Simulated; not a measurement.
# SiTe2: the cell at several levels of theory, part 2 of 2

The system is SiTe2 (CdI2 type), a generated structure that needn't be the ground state.

Plane waves. The steps go on from the part before.

## 3. r2SCAN+rVV10: cell and atoms

The cell of step 2 is the starting point.

input.yaml reads:

```yaml
crystal:
  lattice:
    - [3.7424988857, 0.0, 0.0]
    - [-1.8712494429, 3.2410991087, 0.0]
    - [0.0, 0.0, 6.4757463374]
  atoms:
    - { symbol: Si, position: [0.0, 0.0, 0.0] }
    - { symbol: Te, position: [0.3333333333, 0.6666666667, 0.2533108336] }
    - { symbol: Te, position: [0.6666666667, 0.3333333333, 0.7466891664] }
kpoints:
  mp_grid: { grid: [12, 12, 4] }
hamiltonian:
  xc: r2scan
  dispersion: rvv10
scf:
  occupations: { method: fermi_dirac, width: 0.02 }
relax:
  f_tol: 0.005
  cell: {}
output:
  write_density: true
  write_potential: true
  elf: true
  volumetric_format: npy
```

Launch:

```console
> dft run input.yaml --threads 2 --pin off --max-ram 2211MiB --backend cpu --events-out ev --progress --plain --runs-dir out
```

The log of the run:

```text
Warning: RAYON_NUM_THREADS=2 ignored (pool sized by the plan → 2); use --threads N
Engine: dft, aarch64-unknown-linux-gnu
Pseudopotentials: kind: paw
Pseudopotential: Si, paw, valence charge 4, recommended cutoff 500 eV (meta_gga), Si.paw
Pseudopotential: Te, paw, valence charge 16, recommended cutoff 500 eV (meta_gga), Te.paw
Functional definition: r2SCAN+rVV10
  parameter k0 = 0.174
  parameter k1 = 0.065
  parameter a1 = 4.9479
  exchange = r2scan_x(k0 = k0, k1 = k1, a1 = a1)
  correlation = r2scan_c + rvv10(11.95, 0.0093)
Crystal: 3 atoms, lattice volume = 78.550 Å³
Basis set: ecut = 500 eV, 1979 PW (Γ), exchange–correlation on 128×128×216 points (64 copies of the dense FFT grid, shifted against one another)
Bands: 22, of which v1, the nominal top of the filled ones, is band 18 counted from 1 (17 counted from 0)
Symmetry: 12 space group operations
Space group: P-3m1 (ITA 164), of the structure as read, at distance tolerance 4.3e-5 Å
k-points: 69 of 576
Non-local potential: Si, projectors of the file, l = 0: 2, l = 1: 2, l = 2: 2
Non-local potential: Te, projectors of the file, l = 0: 2, l = 1: 2, l = 2: 2, l = 3: 2
PAW form: soft (Blöchl's): semilocal exchange-correlation on the pseudo side does not see the compensation charge
rVV10 density: all electrons in the spheres
PAW frozen core: Si, regenerated for the run's functional (the file was generated under x = pbe(κ = 0.804, μ = 0.2195149727645171), c = pbe(β = 0.06672455060314922))
PAW frozen core: Te, regenerated for the run's functional (the file was generated under x = pbe(κ = 0.804, μ = 0.2195149727645171), c = pbe(β = 0.06672455060314922))
PAW one-centre angular grid: Si, 302 points (default); XC on 160 Gauss nodes
PAW one-centre angular grid: Te, 590 points (default); XC on 160 Gauss nodes
Initial density: superposition of atomic densities (neutral atoms: chi_scale 0, normalization atom), corrected by the library's trained network
Initial wavefunctions: pseudopotential atomic-orbital guess
Functional: x = r2scan, c = r2scan + rvv10(b = 11.95, C = 0.0093); τ floored in thin density (d = 2e-4 eV/Å³)
SCF iter   1: F=—  HF=-14624.037511 eV  |F-HF|=—  |Δ(HF+E_count)|=         —  Δρ=4.41e-3  dr2=3.19e-2  dr2_τ=5.95e-3  ethr=1.77e-3  ⟨swp⟩=6.9  Hψ=7933  notcnv=0
preconditioner: auto → Kerker (q_TF=auto, 2.396 Å⁻¹)  [metal: Δε(μ)=0.023 eV  Ē_g=9.093 eV  σ=0.020 eV  W_gap=0.27  n_scr=22 (ndim 8)  ℏωp=16.8 eV  f_vac=0.009  D(μ)=1.43/eV (n_scr^D=2)]
SCF iter   2: F=—  HF=-14624.070645 eV  |F-HF|=—  |Δ(HF+E_count)|=   3.31e-2  Δρ=2.81e-3  dr2=1.13e-2  dr2_τ=4.18e-5  ethr=8.85e-5  ⟨swp⟩=2.7  Hψ=2966  notcnv=0
SCF iter   3: F=—  HF=-14624.069256 eV  |F-HF|=—  |Δ(HF+E_count)|=   1.39e-3  Δρ=6.60e-4  dr2=2.76e-4  dr2_τ=2.38e-5  ethr=3.13e-5  ⟨swp⟩=4.0  Hψ=3206  notcnv=0
SCF iter   4: F=—  HF=-14624.069151 eV  |F-HF|=—  |Δ(HF+E_count)|=   1.05e-4  Δρ=3.15e-4  dr2=6.73e-5  dr2_τ=1.12e-6  ethr=7.65e-7  ⟨swp⟩=2.0  Hψ=2760  notcnv=0
SCF iter   5: F=—  HF=-14624.069159 eV  |F-HF|=—  |Δ(HF+E_count)|=   8.79e-6  Δρ=8.17e-5  dr2=1.19e-5  dr2_τ=1.69e-7  ethr=1.87e-7  ⟨swp⟩=2.0  Hψ=2743  notcnv=0
SCF iter   6: F=—  HF=-14624.069159 eV  |F-HF|=—  |Δ(HF+E_count)|=   3.63e-7  Δρ=2.33e-5  dr2=1.43e-6  dr2_τ=5.27e-9  ethr=3.30e-8  ⟨swp⟩=2.0  Hψ=1987  notcnv=0
SCF iter   7: F=—  HF=-14624.069159 eV  |F-HF|=—  |Δ(HF+E_count)|=   2.36e-8  Δρ=8.57e-6  dr2=1.20e-7  dr2_τ=9.53e-10  ethr=3.96e-9  ⟨swp⟩=2.0  Hψ=2011  notcnv=0
SCF iter   8: F=-14624.069159 eV  HF=-14624.069159 eV  |F-HF|=3.74e-9  |Δ(HF+E_count)|=   2.12e-8  Δρ=2.41e-6  dr2=8.37e-9  dr2_τ=1.10e-10  ethr=2.78e-10  ⟨swp⟩=8.8  Hψ=9100  notcnv=0
SCF 1 converged in 8 iterations: F = -14624.069159 eV  dr2 = 8.37e-9
relax step   1: F+E_penalty+E_count = -14624.06915897 eV  Δ(F+E_penalty+E_count) = +0.000e0 eV  max|allowed force component| = 3.139e-1 eV/Å  Δτ_max = 0.0000 Å  P = +1.358 GPa  Ω = 78.550 Å³  (8 SCF iters, dr2 threshold 1.00e-7 eV, accepted)
Crystal: 3 atoms, lattice volume = 87.178 Å³
Basis set: ecut = 500 eV, 2227 PW (Γ), exchange–correlation on 128×128×216 points (64 copies of the dense FFT grid, shifted against one another)
rVV10 density: all electrons in the spheres
Initial density: handed on by an earlier stage of this run
Initial wavefunctions: those handed on with the density
iter 1 solved again at ethr=6.73e-5 eV; its pass at ethr=3.10e-3 eV (dr2=2.42e-2 eV) is discarded
SCF iter   1: F=—  HF=-14622.855996 eV  |F-HF|=—  |Δ(HF+E_count)|=         —  Δρ=6.41e-3  dr2=2.47e-2  dr2_τ=6.93e-1  ethr=6.73e-5  ⟨swp⟩=2.0  Hψ=10213  notcnv=0
preconditioner: auto → LDOS  [metal: Δε(μ)=0.031 eV  Ē_g=8.872 eV  σ=0.020 eV  W_gap=0.36  n_scr=22 (ndim 8)  ℏωp=15.9 eV  f_vac=0.056  D(μ)=1.29/eV (n_scr^D=2)  β→1.0]
SCF iter   2: F=—  HF=-14623.982301 eV  |F-HF|=—  |Δ(HF+E_count)|=    1.13e0  Δρ=4.47e-3  dr2=4.92e-2  dr2_τ=2.02e-4  ethr=6.73e-5  ⟨swp⟩=4.2  Hψ=3783  notcnv=0
SCF iter   3: F=—  HF=-14623.971362 eV  |F-HF|=—  |Δ(HF+E_count)|=   1.09e-2  Δρ=2.20e-3  dr2=5.67e-3  dr2_τ=2.06e-4  ethr=6.73e-5  ⟨swp⟩=3.0  Hψ=3545  notcnv=0
SCF iter   4: F=—  HF=-14623.971064 eV  |F-HF|=—  |Δ(HF+E_count)|=   2.98e-4  Δρ=5.72e-4  dr2=2.41e-4  dr2_τ=2.32e-5  ethr=1.58e-5  ⟨swp⟩=2.5  Hψ=3264  notcnv=0
SCF iter   5: F=—  HF=-14623.971104 eV  |F-HF|=—  |Δ(HF+E_count)|=   4.01e-5  Δρ=1.13e-4  dr2=1.16e-5  dr2_τ=4.52e-7  ethr=6.69e-7  ⟨swp⟩=2.1  Hψ=2761  notcnv=0
SCF iter   6: F=—  HF=-14623.971114 eV  |F-HF|=—  |Δ(HF+E_count)|=   9.57e-6  Δρ=4.08e-5  dr2=2.20e-6  dr2_τ=2.13e-8  ethr=3.21e-8  ⟨swp⟩=2.7  Hψ=2558  notcnv=0
SCF iter   7: F=-14623.971113 eV  HF=-14623.971113 eV  |F-HF|=8.35e-10  |Δ(HF+E_count)|=   1.37e-7  Δρ=7.03e-6  dr2=4.03e-8  dr2_τ=8.44e-10  ethr=8.33e-10  ⟨swp⟩=7.8  Hψ=11143  notcnv=0
SCF 2 converged in 7 iterations: F = -14623.971113 eV  dr2 = 4.03e-8
relax step   2: F+E_penalty+E_count = -14623.97111344 eV  Δ(F+E_penalty+E_count) = +9.805e-2 eV  max|allowed force component| = 9.674e-1 eV/Å  Δτ_max = 0.1963 Å  P = +0.725 GPa  Ω = 87.178 Å³  energy of the carried Pulay correction = -9.136e-4 eV  (7 SCF iters, dr2 threshold 3.00e-7 eV, rejected (line search))
Crystal: 3 atoms, lattice volume = 82.571 Å³
Basis set: ecut = 500 eV, 2041 PW (Γ), exchange–correlation on 128×128×216 points (64 copies of the dense FFT grid, shifted against one another)
rVV10 density: all electrons in the spheres
iter 1 solved again at ethr=1.14e-4 eV; its pass at ethr=3.10e-3 eV (dr2=4.11e-2 eV) is discarded
SCF iter   1: F=—  HF=-14624.051381 eV  |F-HF|=—  |Δ(HF+E_count)|=         —  Δρ=5.13e-3  dr2=4.40e-2  dr2_τ=2.42e-1  ethr=1.14e-4  ⟨swp⟩=2.0  Hψ=9734  notcnv=0
preconditioner: auto → LDOS  [metal: Δε(μ)=0.018 eV  Ē_g=8.987 eV  σ=0.020 eV  W_gap=0.22  n_scr=22 (ndim 8)  ℏωp=16.3 eV  f_vac=0.015  D(μ)=1.77/eV (n_scr^D=10)  β→1.0]
SCF iter   2: F=—  HF=-14624.108859 eV  |F-HF|=—  |Δ(HF+E_count)|=   5.75e-2  Δρ=3.10e-3  dr2=1.61e-2  dr2_τ=2.17e-4  ethr=1.14e-4  ⟨swp⟩=3.7  Hψ=3892  notcnv=0
SCF iter   3: F=—  HF=-14624.106999 eV  |F-HF|=—  |Δ(HF+E_count)|=   1.86e-3  Δρ=1.01e-3  dr2=8.94e-4  dr2_τ=1.41e-5  ethr=4.46e-5  ⟨swp⟩=4.0  Hψ=3470  notcnv=0
SCF iter   4: F=—  HF=-14624.107141 eV  |F-HF|=—  |Δ(HF+E_count)|=   1.42e-4  Δρ=5.49e-4  dr2=3.90e-4  dr2_τ=9.98e-6  ethr=2.48e-6  ⟨swp⟩=2.0  Hψ=3059  notcnv=0
SCF iter   5: F=—  HF=-14624.107061 eV  |F-HF|=—  |Δ(HF+E_count)|=   7.99e-5  Δρ=1.10e-4  dr2=8.15e-6  dr2_τ=1.46e-7  ethr=1.08e-6  ⟨swp⟩=2.0  Hψ=2486  notcnv=0
SCF iter   6: F=—  HF=-14624.107066 eV  |F-HF|=—  |Δ(HF+E_count)|=   4.98e-6  Δρ=2.11e-5  dr2=3.20e-7  dr2_τ=6.58e-9  ethr=2.26e-8  ⟨swp⟩=3.0  Hψ=2822  notcnv=0
SCF iter   7: F=—  HF=-14624.107064 eV  |F-HF|=—  |Δ(HF+E_count)|=   1.89e-6  Δρ=4.87e-6  dr2=1.86e-8  dr2_τ=4.12e-10  ethr=8.88e-10  ⟨swp⟩=2.0  Hψ=2762  notcnv=0
SCF iter   8: F=—  HF=-14624.107064 eV  |F-HF|=—  |Δ(HF+E_count)|=   1.58e-8  Δρ=1.21e-6  dr2=1.59e-9  dr2_τ=1.84e-11  ethr=5.18e-11  ⟨swp⟩=3.0  Hψ=2826  notcnv=0
SCF iter   9: F=—  HF=-14624.107064 eV  |F-HF|=—  |Δ(HF+E_count)|=  6.78e-10  Δρ=3.98e-7  dr2=1.55e-10  dr2_τ=2.04e-12  ethr=4.40e-12  ⟨swp⟩=2.0  Hψ=2055  notcnv=0
SCF iter  10: F=-14624.107064 eV  HF=-14624.107064 eV  |F-HF|=1.82e-12  |Δ(HF+E_count)|=  1.64e-11  Δρ=3.81e-8  dr2=1.54e-12  dr2_τ=3.80e-14  ethr=1.00e-12  ⟨swp⟩=6.9  Hψ=7077  notcnv=0
SCF 3 converged in 10 iterations: F = -14624.107064 eV  dr2 = 1.54e-12
relax step   3: F+E_penalty+E_count = -14624.10706382 eV  Δ(F+E_penalty+E_count) = -3.790e-2 eV  max|allowed force component| = 6.464e-2 eV/Å  Δτ_max = 0.0783 Å  P = +0.313 GPa  Ω = 82.571 Å³  energy of the carried Pulay correction = -4.380e-4 eV  (10 SCF iters, accepted)
[... 10 lines left out ...]
relax step   4: F+E_penalty+E_count = -14624.11009248 eV  Δ(F+E_penalty+E_count) = -3.029e-3 eV  max|allowed force component| = 4.148e-3 eV/Å  Δτ_max = 0.0091 Å  P = +0.059 GPa  Ω = 83.304 Å³  energy of the carried Pulay correction = -5.154e-4 eV  (4 SCF iters, dr2 threshold 3.00e-7 eV, accepted)
[... 11 lines left out ...]
relax step   5: F+E_penalty+E_count = -14624.11035368 eV  Δ(F+E_penalty+E_count) = -2.612e-4 eV  max|allowed force component| = 9.884e-3 eV/Å  Δτ_max = 0.0102 Å  P = +0.112 GPa  Ω = 83.678 Å³  energy of the carried Pulay correction = -5.547e-4 eV  (5 SCF iters, dr2 threshold 1.31e-7 eV, accepted)
[... 9 lines left out ...]
relax step   6: F+E_penalty+E_count = -14624.11042085 eV  Δ(F+E_penalty+E_count) = -6.717e-5 eV  max|allowed force component| = 7.530e-4 eV/Å  Δτ_max = 0.0015 Å  P = -0.001 GPa  Ω = 83.763 Å³  energy of the carried Pulay correction = -5.636e-4 eV  (4 SCF iters, dr2 threshold 5.24e-8 eV, accepted)
Basis set: ecut = 500 eV, 2101 PW (Γ), exchange–correlation on 128×128×240 points (64 copies of the dense FFT grid, shifted against one another)
rVV10 density: all electrons in the spheres
Initial wavefunctions: pseudopotential atomic-orbital guess (no wavefunctions were taken with the density)
iter 1 solved again at ethr=2.09e-7 eV; its pass at ethr=3.10e-3 eV (dr2=7.51e-5 eV) is discarded
SCF iter   1: F=—  HF=-14624.111060 eV  |F-HF|=—  |Δ(HF+E_count)|=         —  Δρ=7.70e-5  dr2=2.98e-7  dr2_τ=1.49e-6  ethr=2.09e-7  ⟨swp⟩=3.2  Hψ=11815  notcnv=0
preconditioner: auto → LDOS  [metal: Δε(μ)=0.017 eV  Ē_g=8.978 eV  σ=0.020 eV  W_gap=0.20  n_scr=22 (ndim 8)  ℏωp=16.2 eV  f_vac=0.022  D(μ)=1.38/eV (n_scr^D=2)  β→1.0]
SCF iter   2: F=—  HF=-14624.111108 eV  |F-HF|=—  |Δ(HF+E_count)|=   4.80e-5  Δρ=9.04e-6  dr2=3.91e-8  dr2_τ=1.76e-9  ethr=8.27e-10  ⟨swp⟩=2.9  Hψ=2887  notcnv=0
SCF iter   3: F=—  HF=-14624.111108 eV  |F-HF|=—  |Δ(HF+E_count)|=   4.51e-8  Δρ=2.70e-6  dr2=6.48e-9  dr2_τ=6.39e-10  ethr=1.09e-10  ⟨swp⟩=2.0  Hψ=2763  notcnv=0
SCF iter   4: F=—  HF=-14624.111108 eV  |F-HF|=—  |Δ(HF+E_count)|=   5.93e-9  Δρ=5.94e-7  dr2=3.52e-10  dr2_τ=3.15e-11  ethr=1.80e-11  ⟨swp⟩=2.0  Hψ=2763  notcnv=0
SCF iter   5: F=—  HF=-14624.111108 eV  |F-HF|=—  |Δ(HF+E_count)|=  4.58e-10  Δρ=3.27e-7  dr2=1.98e-10  dr2_τ=4.63e-12  ethr=1.00e-12  ⟨swp⟩=2.0  Hψ=2772  notcnv=0
SCF iter   6: F=-14624.111108 eV  HF=-14624.111108 eV  |F-HF|=0.00e0  |Δ(HF+E_count)|=  3.09e-11  Δρ=5.16e-8  dr2=1.22e-12  dr2_τ=2.88e-13  ethr=1.00e-12  ⟨swp⟩=5.6  Hψ=8159  notcnv=0
SCF 7 converged in 6 iterations: F = -14624.111108 eV  dr2 = 1.22e-12
relax step   7: F+E_penalty+E_count = -14624.11110795 eV  Δ(F+E_penalty+E_count) = -6.871e-4 eV  max|allowed force component| = 7.472e-4 eV/Å  Δτ_max = 0.0000 Å  P = +0.005 GPa  Ω = 83.763 Å³  stress off target by 5.26e-3 GPa  SCF on the basis re-selected at this cell (its energy is not comparable with the rows above)  (6 SCF iters)
basis re-selected at this cell: Δ(F+E_penalty+E_count) = -6.871e-4 eV, ΔP = +0.006 GPa vs the last step (what re-selecting the basis moved, of the pressure what is left beyond the Pulay correction that the steps carried, after the strain that the cell walked since its last selection, with what the two solves' SCF thresholds leave and, on support functions, any second-order correction that the steps lacked; it is no measure of the basis error at this ecutwfc). The dense FFT grid was sized anew with the basis: this SCF ran on 32×32×60 points, the steps before it on 32×32×54, so part of this shift can come from that change (see relax.cell in the input reference). This SCF's stress stands 5.26e-3 GPa from its target on what of the cell is left free (relax.cell.stress_tol is 5.00e-2 GPa) and its largest allowed force component is 7.47e-4 eV/Å (relax.f_tol is 5.00e-3 eV/Å): within both
SCF converged after 6 iterations
Free energy (F): -14624.111108 eV
Harris-Foulkes:  -14624.111108 eV  (|F-HF|=0.00e0)
Internal energy: -14624.109360 eV  (E = F + TS)
E sigma→0 (E₀):  -14624.110234 eV
Entropy (-TS):   -0.001748 eV (-0.583 meV/atom)
Fermi energy:    8.410961 eV
--- Per-component energies (eV) ---
  E_band       = -536.164984
  E_kinetic    = 401.918283
  E_local      = -2675.236147  (includes V_loc(G=0)·N_el)
  E_nonlocal   = -597.310534
  E_hartree    = 1688.464143
  E_xc         = -277.455963
  E_vxc        = -272.742813  (∫ρ·V_xc dr)
  E_paw        = -9892.149884  (= ΣΔE_a)
  E_vpaw       = -785.395130  (= ΣTr[D̂ρ^β])
  E_aug_tail   = 0.000035  (compensation charges beyond the density's cutoff)
  E_vtau       = 15.672995  (kinetic-family band-sum trace: ∫τ·v_τ [+ j·A + Jᵃ·Aᵃ] dr)
  E_ewald      = -3272.832572
  E_core_change = 0.493278  (= ΣΔE_core)
  E_smearing   = -0.001748  (= −TS)
  E_closure    = -0.000000  (closes the sum)
  Σ components = -14624.111108   (vs F -14624.111108, Δ=0.00e0)
--- Forces (eV/Å), atoms counted from 1 ---
  atom   1  Si     0.00000000     0.00000000     0.00000000
  atom   2  Te    -0.00000000    -0.00000000    -0.00074721
  atom   3  Te     0.00000000     0.00000000     0.00074721
  max |Σ_I F_I| component: 5.78e-19 eV/Å
--- Stress (GPa, compression-positive) ---
        0.005261      -0.000000      -0.000000
       -0.000000       0.005261       0.000000
       -0.000000       0.000000       0.004132
  P = ⅓ Tr σ = 0.0049 GPa (0.049 kbar)
--- Band table (eV; the first three rows and the last of 69) ---
  k-point 0: bands = ["-29.1227", "-29.1227", "-29.1222", "-29.1222", "-29.0863", "-29.0863", "-29.0827", "-29.0827", "-29.0744", "-29.0722", "-5.7370", "-3.5285", "1.4829", "7.5697", "7.6943", "7.6943", "8.2547", "8.2547", "9.7354", "11.9215", "11.9215", "12.0003"]
  k-point 1: bands = ["-29.1228", "-29.1228", "-29.1221", "-29.1221", "-29.0860", "-29.0860", "-29.0830", "-29.0830", "-29.0741", "-29.0725", "-5.6796", "-3.6987", "1.9700", "6.4385", "7.6743", "7.6743", "8.3075", "8.3075", "10.3037", "11.7987", "11.7987", "11.8999"]
  k-point 2: bands = ["-29.1228", "-29.1228", "-29.1221", "-29.1221", "-29.0856", "-29.0856", "-29.0834", "-29.0834", "-29.0737", "-29.0729", "-5.6148", "-3.8663", "2.6220", "5.3973", "7.6569", "7.6569", "8.3592", "8.3592", "10.6154", "11.6805", "11.6805", "11.8219"]
  k-point 68: bands = ["-29.1180", "-29.1172", "-29.1164", "-29.1164", "-29.0892", "-29.0875", "-29.0875", "-29.0852", "-29.0672", "-29.0672", "-2.6252", "-2.6252", "-0.1721", "3.4377", "3.4377", "3.6801", "7.3691", "7.3691", "9.6938", "11.9583", "11.9583", "12.3815"]
--- Relaxed structure (6 steps of the walk, 5 accepted, 1 SCFs on fresh bases) ---
  F+E_penalty+E_count = -14624.11110795 eV   max|allowed force component| = 7.472e-4 eV/Å   (the final SCF, on the basis selected at the relaxed cell)
  cell:  # Å, volume = 83.7629 Å³
    - [3.7828588259000715, 2.917883542261098e-11, -7.551208954860871e-18]
    - [-1.8914294129753055, 3.2760518421450477, 3.775604477379994e-18]
    - [-1.3066059663733913e-17, -2.0156855260764408e-28, 6.75897625753668]
  atoms:
    - { symbol: Si, position: [2.1772235113263e-34, 6.60245826530126e-36, -1.4286937839287842e-18] }
    - { symbol: Te, position: [0.3333333333333335, 0.6666666666666667, 0.2384781488222732] }
    - { symbol: Te, position: [0.6666666666666667, 0.3333333333333334, 0.761521851177727] }
```

Run time: 80 s. Hardware: 2 threads of Arm Neoverse V1, shared host; peak memory 0.74 GiB.

The path of the relaxation:

```csv
step,energy change (meV/atom),largest force (eV/Å),pressure (GPa),volume (Å³/atom)
1,0.0,0.3139,1.36,26.183
2*,32.7,0.9674,0.73,29.059
3,-12.6,0.0646,0.31,27.524
4,-13.6,0.0041,0.06,27.768
5,-13.7,0.0099,0.11,27.893
6,-13.8,0.0008,0.00,27.921
7,-14.0,0.0007,0.00,27.921
```

A star marks a trial step that the optimiser took back.

Step 7 solves the same cell on a plane-wave basis chosen anew, so the energy can jump there without a move.

The table lists every geometry solved, with passes on a fresh basis, whose energies don't compare exactly with the rows above.

```
                       before   after   change
                a (Å)   3.742   3.783  +1.08 %
                c (Å)   6.476   6.759  +4.37 %
     volume (Å³/atom)  26.183  27.921  +6.64 %
shortest distance (Å)   2.713   2.714  +0.06 %
          space group   P-3m1   P-3m1     same
```

Density in a lattice plane of the grid's cell (edges 3.78 and 6.76 Å, at 0.000 of the third edge), which holds Si.

Values in e/Å³, 12 rows by 6 columns:
```
0.27 0.37 0.24 0.18 0.24 0.37
0.22 0.24 0.29 0.34 0.29 0.24
0.08 0.13 0.28 0.42 0.28 0.13
0.03 0.07 0.17 0.27 0.18 0.07
0.02 0.03 0.07 0.10 0.07 0.03
0.01 0.02 0.03 0.04 0.03 0.02
0.02 0.03 0.07 0.10 0.07 0.03
0.03 0.07 0.18 0.27 0.17 0.07
0.08 0.13 0.28 0.42 0.28 0.13
0.22 0.24 0.29 0.34 0.29 0.24
0.27 0.37 0.24 0.18 0.24 0.37
0.03 0.31 0.21 0.11 0.21 0.31
```
Columns run along the first of these edges and rows up along the second, over one cell in 6 and 12 even steps from the bottom left corner. Atoms in the plane (fractional): Si at (0.00, 1.00).

ELF in the same plane.

Values, 12 rows by 6 columns:
```
0.33 0.70 0.56 0.37 0.56 0.70
0.41 0.53 0.61 0.53 0.61 0.53
0.09 0.27 0.59 0.55 0.59 0.27
0.03 0.17 0.63 0.68 0.63 0.17
0.02 0.07 0.35 0.50 0.35 0.07
0.01 0.02 0.04 0.05 0.04 0.02
0.02 0.07 0.35 0.50 0.35 0.07
0.03 0.17 0.63 0.68 0.63 0.17
0.09 0.27 0.59 0.55 0.59 0.27
0.41 0.53 0.61 0.53 0.61 0.53
0.33 0.70 0.56 0.37 0.56 0.70
0.71 0.45 0.42 0.11 0.42 0.45
```
Columns run along the first of these edges and rows up along the second, over one cell in 6 and 12 even steps from the bottom left corner. Atoms in the plane (fractional): Si at (0.00, 1.00).

Both are smooth fields of the valence electrons: close to the nuclei they are not physical.

The highest ELF values outside the cores: 0.83 on the Si–Te line, 1.1 Å from Si; 0.78 beside Te, off the lines to its neighbours, 1.4 Å from Te.

## 4. All levels compared

The summary covers parts 1 to 2.

```
       level  a (Å)  c (Å)  volume (Å³/atom)  space group  SCF geometries
  PBE-D3(BJ)  3.742  6.476            26.183        P-3m1              11
r2SCAN+rVV10  3.783  6.759            27.921        P-3m1               7
```

From the start to the first minimum the volume moved by +5.7 %. The volume runs from PBE-D3(BJ) (least) to r2SCAN+rVV10 (most), a spread of 6.6 %, or 2.2 % in length if all axes shared it alike.
